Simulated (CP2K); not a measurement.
# GFN2-xTB run of C2H7BClP (SMILES C=C[B@@H-]([P@@H3+])Cl)

Aim: the energy change on altering one bond length of C2H7BClP at GFN2-xTB, from 2 runs. 

The results are computed with CP2K 2026.2.

5 further runs of the same task are left out: 2 that didn't finish, 3 set aside as unsound or not needed.

**1. Starting point**

The species is C2H7BClP (12 atoms), meant as a singlet with charge 0. As SMILES, `C=C[B@@H-]([P@@H3+])Cl`. The coordinates come from a GFN2-xTB relaxation. This is one conformer, not always the lowest.

Bond lengths: C1–C2 1.324 Å, C2–B3 1.583 Å, B3–P4 1.940 Å, B3–Cl5 1.889 Å, C1–H6 1.079 Å, C1–H7 1.087 Å, C2–H8 1.084 Å, B3–H9 1.183 Å, P4–H10 1.376 Å, P4–H11 1.399 Å, P4–H12 1.373 Å. Some angles: C1–C2–B3 125.2°, C2–B3–P4 111.9°, C2–B3–Cl5 112.5°, P4–B3–Cl5 88.3°, C1–C2–H8 117.5°, B3–C2–H8 117.3°, C2–C1–H6 123.4°, C2–C1–H7 121.1°, C2–B3–H9 117.9°, P4–B3–H9 111.9°.

**2. Energy and forces at GFN2-xTB**

The input, qs.inp:

```
&GLOBAL
 PROJECT_NAME qs
 RUN_TYPE ENERGY_FORCE
 PRINT_LEVEL MEDIUM
&END GLOBAL
&FORCE_EVAL
 METHOD QS
 &DFT
  CHARGE 0
  MULTIPLICITY 1
  &QS
   METHOD XTB
   EPS_DEFAULT 1.0E-10
   &XTB
    GFN_TYPE TBLITE
    &TBLITE
     METHOD GFN2
    &END TBLITE
    CHECK_ATOMIC_CHARGES F
   &END XTB
  &END QS
  &POISSON
   PERIODIC NONE
   POISSON_SOLVER ANALYTIC
  &END POISSON
  &SCF
   SCF_GUESS ATOMIC
   EPS_SCF 1.0E-07
   MAX_SCF 150
   ADDED_MOS 8
   &DIAGONALIZATION
    ALGORITHM STANDARD
   &END DIAGONALIZATION
   &MIXING
    METHOD DIRECT_P_MIXING
    ALPHA 0.4
   &END MIXING
   &SMEAR ON
    METHOD FERMI_DIRAC
    ELECTRONIC_TEMPERATURE [K] 300
   &END SMEAR
  &END SCF
  &PRINT
   &MOMENTS
    PERIODIC F
    REFERENCE COM
    MAX_MOMENT 1
   &END MOMENTS
   &MO ON
    ENERGIES T
    OCCUPATION_NUMBERS T
    NDIGITS 6
    &EACH
     QS_SCF 0
    &END EACH
    ADD_LAST NUMERIC
   &END MO
   &HIRSHFELD OFF
   &END HIRSHFELD
  &END PRINT
 &END DFT
 &SUBSYS
  &CELL
   ABC [angstrom] 18.7 19.5 21.1
   PERIODIC NONE
  &END CELL
  &COORD
   C     -0.604550    -0.218210     1.724270
   C     -0.491490     0.880150     0.993710
   B      0.210560     0.965770    -0.422880
   P      0.688180    -0.788390    -1.099470
   Cl    -1.031630     1.112670    -1.838590
   H     -1.090910    -0.243280     2.686940
   H     -0.191860    -1.163830     1.383120
   H     -0.919130     1.792910     1.393380
   H      1.089070     1.746570    -0.560030
   H      1.099440    -0.745370    -2.411530
   H      1.630150    -1.706850    -0.624580
   H     -0.387840    -1.632150    -1.224340
  &END COORD
  &TOPOLOGY
   &CENTER_COORDINATES
   &END CENTER_COORDINATES
  &END TOPOLOGY
 &END SUBSYS
 &PRINT
  &FORCES ON
  &END FORCES
 &END PRINT
&END FORCE_EVAL
```

Started as:

```console
OMP_NUM_THREADS=1 cp2k.psmp -i qs.inp > qs.out 2>&1
```

The log of the run:

```text
CP2K| version string:                                       CP2K version 2026.2
 CP2K| Input file name                                                    qs.inp

 GLOBAL| Basis set file name                                           BASIS_SET
 GLOBAL| Potential file name                                           POTENTIAL
 GLOBAL| Coordinate file name                                      __STD_INPUT__
 GLOBAL| Method name                                                        CP2K
 GLOBAL| Project name                                                         qs
 GLOBAL| Run type                                                   ENERGY_FORCE
 GLOBAL| FFT library                                                       FFTW3
 GLOBAL| Diagonalization library                                       ScaLAPACK
 GLOBAL| Global print level                                               MEDIUM
 GLOBAL| Total number of message passing processes                             1
 GLOBAL| Number of threads for this process                                    1
 GLOBAL| CPU model name                                                  UNKNOWN

 CELL| Volume [angstrom^3]:                                          7694.115000
 CELL| Vector a [angstrom]:      18.700     0.000     0.000   |a| =    18.700000
 CELL| Vector b [angstrom]:       0.000    19.500     0.000   |b| =    19.500000
 CELL| Vector c [angstrom]:       0.000     0.000    21.100   |c| =    21.100000
 CELL| Angle (b,c), alpha [degree]:                                    90.000000
 CELL| Angle (a,c), beta  [degree]:                                    90.000000
 CELL| Angle (a,b), gamma [degree]:                                    90.000000
 CELL| Numerically orthorhombic:                                             YES
 CELL| Periodicity                                                          NONE

 GENERATE|  Preliminary Number of Bonds generated:                             0
 GENERATE|  Achieved consistency in connectivity generation.

                  #####   #####        #     #   #     #       #
                 #     # #     #      #    ##### #     #   # #####  ####
                 #     # #           #       #   ###   #       #   #    #
                 #     #  #####     #        #   #  #  #   #   #   ######
                 #   # #       #   #         #   #   # #   #   #   #
                 #    #  #     #  #          #   #  #  # # #   #    #   #
                  #### #  #####  #           #   ###   ##  #   #     ###

                                   GFN2-xTB
                                 Version 0.0

 xTB| Parameter file                                             xTB1_parameters
 xTB| Basis expansion STO-NG                                                   6
 xTB| Basis expansion STO-NG for Hydrogen                                      4
 xTB| Repulsive pair potential accuracy                               0.1000E-09
 xTB| Repulsive enhancement factor                                      0.000000
 xTB| Halogen interaction potential                                            T
 xTB| Halogen interaction potential cutoff radius                         20.000
 xTB| Nonbonded interactions                                                   F
 xTB| vdW potential type:                                              DFTD3(BJ)
 xTB| D3 Dispersion: Parameter                                         dftd3.dat
 xTB| Huckel constants ks kp kd                        1.850     2.250     2.000
 xTB| Huckel constants ksp k2sh                                  2.080     2.850
 xTB| Mataga-Nishimoto exponent                                            2.000
 xTB| Repulsion potential exponent                                         1.500
 xTB| Coordination number scaling kcn(s) kcn(p) kc     0.006    -0.003    -0.005
 xTB| Electronegativity scaling                                           -0.007
 xTB| Halogen potential scaling kxr kx2                          1.300     0.440
 xTB| SCC mixer:                                                       AUTO
 xTB| tblite accuracy:                                                 1.000E+00
 xTB| tblite SCC mixer damping:                                            0.400
 xTB| tblite SCC mixer iterations:                                           250
 xTB| tblite SCC mixer memory:                                               250
 xTB| tblite SCC mixer solver:                                         GVD
 xTB| tblite SCC mixer omega0:                                         1.000E-02
 xTB| tblite SCC mixer min weight:                                     1.000E+00
 xTB| tblite SCC mixer max weight:                                     1.000E+05
 xTB| tblite SCC mixer weight factor:                                  1.000E-02

 ATOMIC KIND INFORMATION

  1. Atomic kind: C                                     Number of atoms:       2

     Orbital Basis Set                                                 C _STO-4G

       Number of orbital shell sets:                                           2
       Number of orbital shells:                                               2
       Number of primitive Cartesian functions:                                8
       Number of Cartesian basis functions:                                    4
       Number of spherical basis functions:                                    4
       Norm type:                                                              3

     AE Potential information for                                         Carbon
       Gaussian exponent of the core charge distribution:               3.373250
       Electronic configuration (s p d ...):                       2   2   0   0

[... 122 lines left out ...]
 Number of electrons:                                                         30
 Number of occupied orbitals:                                                 15
 Number of molecular orbitals:                                                37

 Number of orbital functions:                                                 37
 Number of independent orbital functions:                                     37

 SCF WAVEFUNCTION OPTIMIZATION

  Step     Update method      Time    Convergence         Total energy    Change
  ------------------------------------------------------------------------------
     1 TBLite/Diag 0.40E+00    0.0     0.76108127       -15.6330418585 -1.56E+01
     2 TBLite/Diag 0.40E+00    0.0     0.76521993       -15.9282055643 -2.95E-01
     3 TBLite/Diag 0.40E+00    0.0     0.20175234       -16.1296361845 -2.01E-01
     4 TBLite/Diag 0.40E+00    0.0     0.03497233       -16.1348202420 -5.18E-03
     5 TBLite/Diag 0.40E+00    0.0     0.01250479       -16.1348619457 -4.17E-05
     6 TBLite/Diag 0.40E+00    0.0     0.00549639       -16.1349032847 -4.13E-05
     7 TBLite/Diag 0.40E+00    0.0     0.00333516       -16.1349117166 -8.43E-06
     8 TBLite/Diag 0.40E+00    0.0     0.00272314       -16.1349238888 -1.22E-05
     9 TBLite/Diag 0.40E+00    0.0     0.00193360       -16.1349301561 -6.27E-06
    10 TBLite/Diag 0.40E+00    0.0     0.00052142       -16.1349303871 -2.31E-07
    11 TBLite/Diag 0.40E+00    0.0     0.00006376       -16.1349303938 -6.66E-09
    12 TBLite/Diag 0.40E+00    0.0     0.00002797       -16.1349303961 -2.35E-09
    13 TBLite/Diag 0.40E+00    0.0     0.00003420       -16.1349303981 -1.98E-09
    14 TBLite/Diag 0.40E+00    0.0     0.00002195       -16.1349303988 -6.43E-10
    15 TBLite/Diag 0.40E+00    0.0     0.00000482       -16.1349303988 -3.77E-11
    16 TBLite/Diag 0.40E+00    0.0     0.00000078       -16.1349303988 -9.98E-13
    17 TBLite/Diag 0.40E+00    0.0     0.00000025       -16.1349303988 -9.24E-14
    18 TBLite/Diag 0.40E+00    0.0     0.00000011       -16.1349303988 -5.33E-14
    19 TBLite/Diag 0.40E+00    0.0     0.00000007       -16.1349303988 -3.55E-15

  *** SCF run converged in    19 steps ***

  Core Hamiltonian energy:                                    -16.34160241234078
  Repulsive potential energy:                                   0.16431931109007
  Electrostatic energy:                                         0.05113723930825
  Self-consistent dispersion energy:                           -0.00879991044045
  Non-self consistent dispersion energy:                        0.00001537358537
  Correction for halogen bonding:                               0.00000000000000
  Electronic entropic energy:                                  -0.00000000000000
  Fermi energy:                                                -0.24503324869220

  Total energy:                                               -16.13493039879754
  Total energy (extrapolated to T->0):                        -16.13493039879754

 MULLIKEN POPULATION ANALYSIS

  # Atom   Element   Kind        Atomic population                    Net charge
       1     C          1                 4.084667                     -0.084667
       2     C          1                 4.103226                     -0.103226
       3     B          2                 2.730412                      0.269588
[... 8 lines of this table left out ...]
      12     H          5                 0.920509                      0.079491
 # Total charge                          30.000000                      0.000000

 TB_DIPOLE| Dipole type                                             non-periodic
 TB_DIPOLE| Ref. Point [Bohr]      16.72487061      18.89224403      18.44610090
 TB_DIPOLE| Moment [a.u.]           0.92704556      -1.10740114       0.24793097
 TB_DIPOLE| Moment [Debye]          2.35631455      -2.81473267       0.63017761
 TB_DIPOLE| Derivative [a.u.]       0.00000000       0.00000000       0.00000000

 MO| EIGENVALUES AND OCCUPATION NUMBERS
 MO|
 MO|  Index      Eigenvalue [a.u.]        Eigenvalue [eV]             Occupation
 MO|      1              -1.023564             -27.852588               2.000000
 MO|      2              -0.695937             -18.937400               2.000000
 MO|      3              -0.606324             -16.498920               2.000000
[... 33 lines of this table left out ...]
 MO|     37               1.408628              38.330724               0.000000
 MO| Sum:                                                              30.000000
 MO| E(Fermi):           -0.245033 a.u.         -6.667694 eV
 MO| Band gap:            0.176310 a.u.          4.797644 eV

 ENERGY| Total FORCE_EVAL ( QS ) energy [hartree]            -16.134930398797543

 FORCES| Atomic forces [hartree/bohr]
 FORCES|   Atom     x               y               z               |f|
 FORCES|      1  1.70908121E-04 -3.55246770E-05  1.24819992E-04   2.14596409E-04
 FORCES|      2 -7.80493981E-05 -3.69955069E-05  2.29383041E-05   8.93674542E-05
 FORCES|      3 -1.36305927E-04  7.91493060E-05 -2.04969455E-04   2.58566038E-04
[... 9 lines of this table left out ...]
 FORCES| Sum     1.01928557E-16  1.18449087E-17  4.35713748E-18
 FORCES| Total atomic force                                       1.02706948E-16

 MEMORY| Estimated peak process memory [MiB]                                 140

 -------------------------------------------------------------------------------
 ----                             MULTIGRID INFO                            ----
 -------------------------------------------------------------------------------
 total grid count     :          1722              cutoff [a.u.]            1.00

 -------------------------------------------------------------------------------
 -                                                                             -
 -                                T I M I N G                                  -
 -                                                                             -
 -------------------------------------------------------------------------------
 SUBROUTINE                       CALLS  ASD         SELF TIME        TOTAL TIME
                                MAXIMUM       AVERAGE  MAXIMUM  AVERAGE  MAXIMUM
 CP2K                                 1  1.0    0.003    0.003    0.060    0.060
 qs_forces                            1  2.0    0.000    0.000    0.053    0.053
 qs_energies                          1  3.0    0.000    0.000    0.049    0.049
 scf_env_do_scf                       1  4.0    0.000    0.000    0.044    0.044
 scf_env_do_scf_inner_loop           19  5.0    0.006    0.006    0.044    0.044
 qs_scf_new_mos                      19  6.0    0.000    0.000    0.027    0.027
 cp_dbcsr_plus_fm_fm_t               21  7.9    0.000    0.000    0.015    0.015
 calculate_dm_sparse                 20  7.0    0.000    0.000    0.014    0.014
 dbcsr_multiply_generic              21  8.9    0.001    0.001    0.011    0.011
 rebuild_ks_matrix                   20  6.8    0.000    0.000    0.009    0.009
 build_tblite_ks_matrix              20  7.8    0.009    0.009    0.009    0.009
 qs_ks_update_qs_env                 19  6.0    0.000    0.000    0.008    0.008
 copy_dbcsr_to_fm                    39  7.4    0.000    0.000    0.006    0.006
 eigensolver                         20  7.0    0.001    0.001    0.006    0.006
 make_m2s                            42  9.9    0.000    0.000    0.005    0.005
 -------------------------------------------------------------------------------

 -------------------------------------------------------------------------------
```

Run time: 0.3 s. Hardware: 1 thread of Arm Neoverse V1, shared host.

(Part 1 of 2 ends here.)
